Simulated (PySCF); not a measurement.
**C₄H₅AlS: NMR shifts at several levels of theory**

Aim: compute the NMR shifts of C₄H₅AlS (`[AlH2][c]1cccs1`) at several levels, and see how far they spread and what each costs.

Computed with PySCF 2.14.0, with density-fitted response routines of our own, on a single molecule in the gas phase. Atoms count from 0, in the outputs and in this text.

### 1 The molecule as given

11 atoms, charge 0, multiplicity 1; geometry from: GFN2-xTB. The atoms were then displaced at random by about 0.01 Å, so the start is not that level's minimum.

Bonds of the start (Å): Al0–C1 1.97, C1–C2 1.38, C2–C3 1.36, C3–C4 1.35, C4–S5 1.72, S5–C1 1.79, Al0–H6 1.56, Al0–H7 1.54, C2–H8 1.09, C3–H9 1.11, C4–H10 1.07.

### 2 Optimising the geometry at PBE0-D3(BJ)/def2-SVP

Job settings and geometry (Å):

```
{"job": {"xc": "PBE0", "basis": "def2-SVP", "d3": "d3bj", "grid": 1, "shake": 0.01, "kind": "geom"}, "charge": 0, "multiplicity": 1}
Al     2.456930     0.227740    -0.197430
C      0.605030    -0.258530     0.255420
C     -0.492450    -0.880480     0.809540
C     -1.691640    -0.415010     0.357800
C     -1.625620     0.565330    -0.572700
S      0.014910     0.973130    -0.901910
H      3.085070     1.497230     0.457590
H      3.138760    -0.360560    -1.446760
H     -0.369670    -1.656410     1.569290
H     -2.668440    -0.812680     0.715900
H     -2.414750     1.094410    -1.062410
```

Started as:

```bash
OMP_NUM_THREADS=1 python probes_run.py task.json out
```

This one command runs all jobs of the session in turn.

Output:

```text
step   0  E = -795.26000895  max force = 0.065660
step   1  E = -795.27220348  max force = 0.007323
step   2  E = -795.27438258  max force = 0.006986
step   3  E = -795.27869002  max force = 0.018956
step   4  E = -795.28016201  max force = 0.009586
step   5  E = -795.28100027  max force = 0.002526
step   6  E = -795.28105333  max force = 0.001107
step   7  E = -795.28107874  max force = 0.000632
step   8  E = -795.28109234  max force = 0.000673
step   9  E = -795.28116097  max force = 0.002232
step  10  E = -795.28119709  max force = 0.002426
step  11  E = -795.28126336  max force = 0.002309
step  12  E = -795.28139469  max force = 0.002573
step  13  E = -795.28186155  max force = 0.005429
step  14  E = -795.28218682  max force = 0.006301
step  15  E = -795.28258533  max force = 0.005238
step  16  E = -795.28306833  max force = 0.005071
step  17  E = -795.28377450  max force = 0.006123
step  18  E = -795.28426278  max force = 0.003200
step  19  E = -795.28501400  max force = 0.003740
step  20  E = -795.28643655  max force = 0.008302
step  21  E = -795.28704308  max force = 0.014494
step  22  E = -795.28865624  max force = 0.008089
step  23  E = -795.28975570  max force = 0.003377
step  24  E = -795.28999401  max force = 0.001145
step  25  E = -795.29004408  max force = 0.001382
step  26  E = -795.29007194  max force = 0.000947
step  27  E = -795.29009036  max force = 0.000409
step  28  E = -795.29009670  max force = 0.000300
optimisation converged
```

Wall time 4.3 min (1 thread of Arm Neoverse N1, shared host); peak memory 0.5 GiB.

The steps of the relaxation:

```tsv
step	energy from step 0 (eV)	largest force component (eV/Å)
0	0.0000	3.3764
1	-0.3318	0.3766
2	-0.3911	0.3592
3	-0.5083	0.9748
4	-0.5484	0.4929
5	-0.5712	0.1299
6	-0.5726	0.0569
7	-0.5733	0.0325
8	-0.5737	0.0346
9	-0.5756	0.1148
10	-0.5766	0.1247
11	-0.5784	0.1187
12	-0.5819	0.1323
13	-0.5946	0.2792
14	-0.6035	0.3240
15	-0.6143	0.2693
16	-0.6275	0.2608
17	-0.6467	0.3149
18	-0.6600	0.1646
19	-0.6804	0.1923
20	-0.7191	0.4269
21	-0.7356	0.7453
22	-0.7795	0.4160
23	-0.8095	0.1737
24	-0.8159	0.0589
25	-0.8173	0.0711
26	-0.8181	0.0487
27	-0.8186	0.0210
28	-0.8187	0.0154
```

Close pairs (by a distance rule), those that changed most:

```tsv
bond	before (Å)	after (Å)	change (Å)
Al0–S5	2.649	3.224	+0.575
C1–S5	1.790	1.731	-0.059
C2–C3	1.363	1.417	+0.054
Al0–H7	1.540	1.589	+0.049
Al0–C1	1.968	1.932	-0.035
Al0–H6	1.561	1.588	+0.027
C3–H9	1.114	1.091	-0.023
C3–C4	1.353	1.375	+0.022
```

The end geometry stands in the next job.

```tsv
at the end point	value
point group (found at 0.08 Å tolerance)	Cs
rotational constants (GHz, main isotopes)	5.266, 1.760, 1.319
dipole moment (D)	1.22
```

### 3 NMR shieldings: PBE0/6-31G*

Job settings and geometry (Å):

```
{"job": {"kind": "nmr", "xc": "PBE0", "basis": "6-31G*", "pop": true}, "charge": 0, "multiplicity": 1}
Al     2.485548     0.166401    -0.124067
C      0.553897     0.189982    -0.084457
C     -0.300806    -0.783224     0.416735
C     -1.677448    -0.480630     0.267359
C     -1.876461     0.730036    -0.353340
S     -0.392254     1.481288    -0.743540
H      3.269361     1.379277    -0.784633
H      3.229140    -1.091172     0.499748
H      0.064108    -1.701376     0.883347
H     -2.491332    -1.125738     0.601866
H     -2.825658     1.208616    -0.594427
```

Method: GIAO PBE0/6-31G* NMR shielding, non-relativistic, gas phase.

Output:

```text
coarse grid: 10696 points
cycle   1  E = -795.5842145944  dE =  8.080e-01  |g| = 3.480e-01  |ddm| = 3.417e+00
cycle   2  E = -795.5533845584  dE =  3.083e-02  |g| = 4.755e-01  |ddm| = 8.686e-01
cycle   3  E = -795.6178041361  dE = -6.442e-02  |g| = 8.069e-02  |ddm| = 6.221e-01
cycle   4  E = -795.6195353063  dE = -1.731e-03  |g| = 3.581e-02  |ddm| = 1.411e-01
cycle   5  E = -795.6198887500  dE = -3.534e-04  |g| = 9.016e-03  |ddm| = 4.516e-02
cycle   6  E = -795.6199082644  dE = -1.951e-05  |g| = 4.088e-03  |ddm| = 1.548e-02
cycle   7  E = -795.6199128494  dE = -4.585e-06  |g| = 1.118e-03  |ddm| = 5.292e-03
final grid: 95328 points
cycle   8  E = -795.5521598900  dE = -4.227e-06  |g| = 9.046e-03  |ddm| = 2.158e-02
cycle   9  E = -795.5521254544  dE =  3.444e-05  |g| = 1.402e-02  |ddm| = 2.580e-02
cycle  10  E = -795.5521831439  dE = -5.769e-05  |g| = 1.305e-03  |ddm| = 1.747e-02
cycle  11  E = -795.5521836176  dE = -4.737e-07  |g| = 3.075e-04  |ddm| = 1.647e-03
cycle  12  E = -795.5521836428  dE = -2.514e-08  |g| = 6.117e-05  |ddm| = 3.814e-04
cycle  13  E = -795.5521836433  dE = -5.737e-10  |g| = 4.205e-05  |ddm| = 1.073e-04
cycle  14  E = -795.5521836438  dE = -4.841e-10  |g| = 7.766e-06  |ddm| = 4.576e-05
converged SCF energy = -795.5521836438

GIAO shielding tensors (ppm)
atom      isotropic    diamagn.    paramagn.     s11        s22        s33       span
  0 Al     371.164     798.016    -426.852    323.547    369.020    420.925     97.377
  1 C       54.922     256.473    -201.551    -22.352     16.905    170.212    192.563
  2 C       58.199     256.283    -198.084    -22.410     43.016    153.992    176.402
  3 C       73.120     257.139    -184.020      0.084     58.776    160.498    160.414
  4 C       60.217     264.640    -204.423    -26.580     51.409    155.821    182.401
  5 S      299.388    1060.084    -760.696    184.805    293.709    419.651    234.846
  6 H       26.081      28.659      -2.578     23.201     24.726     30.316      7.114
  7 H       25.973      28.908      -2.935     23.216     24.390     30.313      7.096
  8 H       24.281      30.572      -6.291     20.710     24.624     27.508      6.797
  9 H       24.788      28.811      -4.024     21.415     25.221     27.728      6.313
 10 H       24.430      28.890      -4.460     21.517     24.551     27.221      5.704
```

It took 16 s on 1 thread of Arm Neoverse N1, shared host; peak memory 0.55 GiB.

The references, computed at this level on geometries of the same kind, shield at (ppm): ¹H TMS 31.96, ¹³C TMS 194.1, ³³S CS2 546, ²⁷Al AlH4- 535.8. Their shielding less the atom's gives the shift. The references are single molecules in the gas phase. Shifts against hydride references such as AlH4− lie on their own scale. Atoms listed in one row are averaged.

```tsv
atoms	environment	σ (ppm)	δ (ppm)
C1	substituted aromatic carbon next to the ring sulfur	54.9	139.2
C2	aromatic CH	58.2	135.9
C4	aromatic CH next to the ring sulfur	60.2	133.9
C3	aromatic CH	73.1	121.0
H8	hydrogen on an aromatic CH	24.28	7.68
H10	hydrogen on an aromatic CH next to the ring sulfur	24.43	7.53
H9	hydrogen on an aromatic CH	24.79	7.18
H6, H7	hydrogen on an aluminium bonded to C	26.03	5.94
Al0	aluminium bonded to C, 2 H	371.2	164.6
S5	aromatic ring sulfur	299	247
```

The run also stored atomic charges by several schemes (e):

```tsv
atoms	Mulliken	IAO	Hirshfeld	ESP fit
Al0	0.38	0.68	0.45	0.76
C1	-0.40	-0.51	-0.20	-0.26
C2	-0.14	-0.14	-0.05	-0.07
C3	-0.14	-0.18	-0.07	-0.22
C4	-0.40	-0.30	-0.07	-0.16
S5	0.32	0.36	0.08	-0.01
```

Mayer bond orders: Al0–C1 0.97, C1–C2 1.55, C2–C3 1.33, C3–C4 1.59, C4–S5 1.18, S5–C1 1.10.

Ring of atoms C1, C2, C3, C4, S5: NICS(0) -13.7, NICS(1) -11.8, NICS(1)zz -29.9 ppm (means of both faces).

### 4 Shielding tensors: PBE0/6-311+G(2d,p)

Settings changed since step 3:

```diff
@@ -1,2 +1,2 @@
-{"job": {"kind": "nmr", "xc": "PBE0", "basis": "6-31G*", "pop": true}, "charge": 0, "multiplicity": 1}
+{"job": {"kind": "nmr", "xc": "PBE0", "basis": "6-311+G(2d,p)", "pop": true}, "charge": 0, "multiplicity": 1}
 Al     2.485548     0.166401    -0.124067
```

Method: GIAO PBE0/6-311+G(2d,p) NMR shielding, non-relativistic, gas phase.

Output:

```text
coarse grid: 10696 points
cycle   1  E = -795.6138348843  dE =  7.788e-01  |g| = 3.898e-01  |ddm| = 4.162e+00
cycle   2  E = -795.5732238896  dE =  4.061e-02  |g| = 5.312e-01  |ddm| = 1.103e+00
cycle   3  E = -795.6475727866  dE = -7.435e-02  |g| = 1.020e-01  |ddm| = 7.780e-01
cycle   4  E = -795.6501392193  dE = -2.566e-03  |g| = 4.604e-02  |ddm| = 2.098e-01
cycle   5  E = -795.6507003211  dE = -5.611e-04  |g| = 1.086e-02  |ddm| = 5.517e-02
cycle   6  E = -795.6507252796  dE = -2.496e-05  |g| = 4.788e-03  |ddm| = 1.875e-02
cycle   7  E = -795.6507303904  dE = -5.111e-06  |g| = 1.603e-03  |ddm| = 6.246e-03
final grid: 95328 points
cycle   8  E = -795.6496208009  dE = -1.900e-05  |g| = 9.161e-03  |ddm| = 1.072e-01
cycle   9  E = -795.6495871464  dE =  3.365e-05  |g| = 1.421e-02  |ddm| = 2.968e-02
cycle  10  E = -795.6496393435  dE = -5.220e-05  |g| = 1.648e-03  |ddm| = 2.090e-02
cycle  11  E = -795.6496400441  dE = -7.006e-07  |g| = 5.555e-04  |ddm| = 2.387e-03
cycle  12  E = -795.6496401238  dE = -7.970e-08  |g| = 8.381e-05  |ddm| = 5.997e-04
cycle  13  E = -795.6496401247  dE = -8.895e-10  |g| = 6.214e-05  |ddm| = 1.865e-04
cycle  14  E = -795.6496401257  dE = -1.010e-09  |g| = 1.172e-05  |ddm| = 6.537e-05
cycle  15  E = -795.6496401257  dE = -3.820e-11  |g| = 3.060e-06  |ddm| = 1.855e-05
converged SCF energy = -795.6496401257

GIAO shielding tensors (ppm)
atom      isotropic    diamagn.    paramagn.     s11        s22        s33       span
  0 Al     318.115     790.848    -472.733    262.442    319.889    372.014    109.572
  1 C       38.054     249.821    -211.767    -44.001     -5.214    163.378    207.379
  2 C       40.667     263.490    -222.823    -49.542     26.469    145.074    194.617
  3 C       55.429     259.567    -204.138    -28.985     43.002    152.271    181.256
  4 C       43.436     257.595    -214.159    -52.905     37.447    145.766    198.670
  5 S      211.642    1061.931    -850.288     77.197    186.471    371.259    294.063
  6 H       25.989      25.475       0.513     22.823     25.151     29.992      7.169
  7 H       25.897      26.206      -0.310     22.976     24.655     30.060      7.083
  8 H       23.577      34.331     -10.754     20.705     23.109     26.918      6.213
  9 H       23.985      29.868      -5.882     21.141     24.092     26.722      5.581
 10 H       23.467      30.259      -6.792     20.980     22.765     26.655      5.676
```

It took 44 s on 1 thread of Arm Neoverse N1, shared host; peak memory 0.95 GiB.

Key values: δ C1 148.4, C2 145.8, C4 143.0, C3 131.0, H10 8.04, H8 7.93 ppm.

### 5 Nuclear shieldings: PBE0/def2-SVP

Settings changed since step 4:

```diff
@@ -1,2 +1,2 @@
-{"job": {"kind": "nmr", "xc": "PBE0", "basis": "6-311+G(2d,p)", "pop": true}, "charge": 0, "multiplicity": 1}
+{"job": {"kind": "nmr", "xc": "PBE0", "basis": "def2-SVP", "pop": true}, "charge": 0, "multiplicity": 1}
 Al     2.485548     0.166401    -0.124067
```

Method: GIAO PBE0/def2-SVP NMR shielding, non-relativistic, gas phase.

Output:

```text
coarse grid: 10696 points
cycle   1  E = -795.1551167224  dE =  7.451e-01  |g| = 3.221e-01  |ddm| = 3.737e+00
cycle   2  E = -795.1287506581  dE =  2.637e-02  |g| = 4.424e-01  |ddm| = 8.425e-01
cycle   3  E = -795.1843680071  dE = -5.562e-02  |g| = 7.802e-02  |ddm| = 5.965e-01
cycle   4  E = -795.1859895008  dE = -1.621e-03  |g| = 3.410e-02  |ddm| = 1.494e-01
cycle   5  E = -795.1863037820  dE = -3.143e-04  |g| = 9.051e-03  |ddm| = 4.481e-02
cycle   6  E = -795.1863237126  dE = -1.993e-05  |g| = 3.929e-03  |ddm| = 1.613e-02
cycle   7  E = -795.1863279182  dE = -4.206e-06  |g| = 1.067e-03  |ddm| = 5.587e-03
final grid: 95328 points
cycle   8  E = -795.2798753754  dE = -4.741e-06  |g| = 8.451e-03  |ddm| = 2.234e-02
cycle   9  E = -795.2798448178  dE =  3.056e-05  |g| = 1.316e-02  |ddm| = 2.428e-02
cycle  10  E = -795.2798950812  dE = -5.026e-05  |g| = 1.215e-03  |ddm| = 1.678e-02
cycle  11  E = -795.2798955003  dE = -4.192e-07  |g| = 2.869e-04  |ddm| = 1.710e-03
cycle  12  E = -795.2798955223  dE = -2.196e-08  |g| = 5.476e-05  |ddm| = 3.706e-04
cycle  13  E = -795.2798955228  dE = -4.629e-10  |g| = 3.797e-05  |ddm| = 1.042e-04
cycle  14  E = -795.2798955232  dE = -3.943e-10  |g| = 6.553e-06  |ddm| = 4.357e-05
converged SCF energy = -795.2798955232

GIAO shielding tensors (ppm)
atom      isotropic    diamagn.    paramagn.     s11        s22        s33       span
  0 Al     358.415     796.316    -437.901    298.768    362.806    413.672    114.903
  1 C       49.777     255.427    -205.649    -27.872      7.243    169.960    197.833
  2 C       54.529     249.962    -195.433    -28.947     37.867    154.666    183.613
  3 C       69.146     250.099    -180.953     -7.439     53.240    161.638    169.076
  4 C       54.945     256.756    -201.811    -35.989     46.098    154.726    190.715
  5 S      303.878    1056.755    -752.877    187.911    273.403    450.320    262.409
  6 H       25.960      28.196      -2.236     22.964     24.918     29.997      7.033
  7 H       25.855      28.300      -2.445     23.018     24.446     30.101      7.082
  8 H       23.737      31.463      -7.725     20.335     23.724     27.152      6.816
  9 H       24.191      29.601      -5.411     21.063     24.514     26.995      5.932
 10 H       23.808      29.965      -6.157     21.172     23.298     26.955      5.783
```

Wall time 18 s (1 thread of Arm Neoverse N1, shared host); peak memory 0.6 GiB.

In short: δ C1 143.9, C2 139.2, C4 138.8, C3 124.6, H8 7.60, H10 7.53 ppm.

### 6 NMR shieldings: PBE0/def2-TZVP

Settings changed since step 5:

```diff
@@ -1,2 +1,2 @@
-{"job": {"kind": "nmr", "xc": "PBE0", "basis": "def2-SVP", "pop": true}, "charge": 0, "multiplicity": 1}
+{"job": {"kind": "nmr", "xc": "PBE0", "basis": "def2-TZVP", "pop": true}, "charge": 0, "multiplicity": 1}
 Al     2.485548     0.166401    -0.124067
```

Method: GIAO PBE0/def2-TZVP NMR shielding, non-relativistic, gas phase.

Output:

```text
coarse grid: 10696 points
cycle   1  E = -795.6385207173  dE =  7.826e-01  |g| = 3.821e-01  |ddm| = 2.920e+00
cycle   2  E = -795.5957056501  dE =  4.282e-02  |g| = 5.435e-01  |ddm| = 7.034e-01
cycle   3  E = -795.6743982640  dE = -7.869e-02  |g| = 9.163e-02  |ddm| = 5.185e-01
cycle   4  E = -795.6764027648  dE = -2.005e-03  |g| = 4.498e-02  |ddm| = 1.175e-01
cycle   5  E = -795.6769351965  dE = -5.324e-04  |g| = 1.111e-02  |ddm| = 4.047e-02
cycle   6  E = -795.6769620455  dE = -2.685e-05  |g| = 4.483e-03  |ddm| = 1.114e-02
cycle   7  E = -795.6769665297  dE = -4.484e-06  |g| = 1.507e-03  |ddm| = 4.492e-03
final grid: 95328 points
cycle   8  E = -795.6689489227  dE = -2.146e-05  |g| = 9.445e-03  |ddm| = 4.050e-02
cycle   9  E = -795.6689137275  dE =  3.520e-05  |g| = 1.452e-02  |ddm| = 1.736e-02
cycle  10  E = -795.6689683345  dE = -5.461e-05  |g| = 1.732e-03  |ddm| = 1.183e-02
cycle  11  E = -795.6689691087  dE = -7.742e-07  |g| = 6.235e-04  |ddm| = 1.725e-03
cycle  12  E = -795.6689692084  dE = -9.967e-08  |g| = 8.784e-05  |ddm| = 4.528e-04
cycle  13  E = -795.6689692093  dE = -9.350e-10  |g| = 6.653e-05  |ddm| = 1.165e-04
cycle  14  E = -795.6689692105  dE = -1.164e-09  |g| = 1.239e-05  |ddm| = 5.135e-05
cycle  15  E = -795.6689692105  dE = -3.774e-11  |g| = 3.261e-06  |ddm| = 1.310e-05
converged SCF energy = -795.6689692105

GIAO shielding tensors (ppm)
atom      isotropic    diamagn.    paramagn.     s11        s22        s33       span
  0 Al     318.270     797.438    -479.168    263.120    320.693    370.996    107.876
  1 C       36.513     247.372    -210.860    -46.356     -7.451    163.344    209.700
  2 C       38.758     256.356    -217.598    -53.335     23.933    145.676    199.011
  3 C       53.857     255.275    -201.417    -31.736     40.729    152.579    184.315
  4 C       42.493     255.212    -212.719    -55.434     36.293    146.622    202.055
  5 S      186.779    1055.179    -868.400     51.590    163.644    345.103    293.512
  6 H       25.972      28.312      -2.340     22.726     25.201     29.990      7.264
  7 H       25.909      28.477      -2.568     22.922     24.754     30.051      7.129
  8 H       23.558      31.784      -8.226     20.857     23.012     26.804      5.948
  9 H       23.956      29.492      -5.536     21.308     23.947     26.614      5.306
 10 H       23.479      28.547      -5.068     21.174     22.717     26.546      5.372
```

Wall time 55 s (1 thread of Arm Neoverse N1, shared host); peak memory 0.93 GiB.

In short: δ C1 150.1, C2 147.9, C4 144.2, C3 132.8, H10 8.00, H8 7.92 ppm.

### 7 NMR shieldings: PBE0/cc-pVDZ

Settings changed since step 6:

```diff
@@ -1,2 +1,2 @@
-{"job": {"kind": "nmr", "xc": "PBE0", "basis": "def2-TZVP", "pop": true}, "charge": 0, "multiplicity": 1}
+{"job": {"kind": "nmr", "xc": "PBE0", "basis": "cc-pVDZ", "pop": true}, "charge": 0, "multiplicity": 1}
 Al     2.485548     0.166401    -0.124067
```

Level: GIAO PBE0/cc-pVDZ NMR shielding, non-relativistic, gas phase.

Output:

```text
coarse grid: 10696 points
cycle   1  E = -795.5546098227  dE =  8.337e-01  |g| = 3.271e-01  |ddm| = 6.552e+00
cycle   2  E = -795.5256680100  dE =  2.894e-02  |g| = 4.574e-01  |ddm| = 1.479e+00
cycle   3  E = -795.5850991428  dE = -5.943e-02  |g| = 7.694e-02  |ddm| = 8.336e-01
cycle   4  E = -795.5866649460  dE = -1.566e-03  |g| = 3.478e-02  |ddm| = 1.880e-01
cycle   5  E = -795.5869991266  dE = -3.342e-04  |g| = 8.954e-03  |ddm| = 6.560e-02
cycle   6  E = -795.5870182886  dE = -1.916e-05  |g| = 3.992e-03  |ddm| = 2.075e-02
cycle   7  E = -795.5870226369  dE = -4.348e-06  |g| = 1.085e-03  |ddm| = 7.646e-03
final grid: 95328 points
cycle   8  E = -795.6019269110  dE = -4.127e-06  |g| = 8.971e-03  |ddm| = 5.365e-02
cycle   9  E = -795.6018913722  dE =  3.554e-05  |g| = 1.415e-02  |ddm| = 3.912e-02
cycle  10  E = -795.6019493619  dE = -5.799e-05  |g| = 1.309e-03  |ddm| = 2.462e-02
cycle  11  E = -795.6019498455  dE = -4.836e-07  |g| = 3.239e-04  |ddm| = 2.333e-03
cycle  12  E = -795.6019498738  dE = -2.835e-08  |g| = 6.007e-05  |ddm| = 5.809e-04
cycle  13  E = -795.6019498743  dE = -4.857e-10  |g| = 4.517e-05  |ddm| = 1.549e-04
cycle  14  E = -795.6019498749  dE = -5.587e-10  |g| = 7.138e-06  |ddm| = 7.109e-05
converged SCF energy = -795.6019498749

GIAO shielding tensors (ppm)
atom      isotropic    diamagn.    paramagn.     s11        s22        s33       span
  0 Al     384.655     798.387    -413.732    327.057    383.242    443.666    116.609
  1 C       50.410     248.505    -198.095    -28.259      9.813    169.675    197.934
  2 C       55.857     252.169    -196.312    -28.569     41.026    155.113    183.682
  3 C       70.300     252.035    -181.735     -7.696     56.638    161.958    169.654
  4 C       57.016     258.328    -201.312    -35.228     49.646    156.631    191.859
  5 S      301.705    1059.413    -757.708    180.524    280.991    443.601    263.076
  6 H       25.787      28.457      -2.669     22.677     24.660     30.025      7.347
  7 H       25.711      28.675      -2.964     22.810     24.233     30.090      7.280
  8 H       23.569      31.389      -7.820     20.388     23.304     27.015      6.627
  9 H       24.032      29.638      -5.606     21.062     24.211     26.822      5.760
 10 H       23.554      29.983      -6.429     20.975     23.111     26.576      5.601
```

It took 20 s on 1 thread of Arm Neoverse N1, shared host; peak memory 0.64 GiB.

This run: δ C1 146.3, C2 140.9, C4 139.7, C3 126.5, H10 7.74, H8 7.72 ppm.

[end of part 1 of 2]
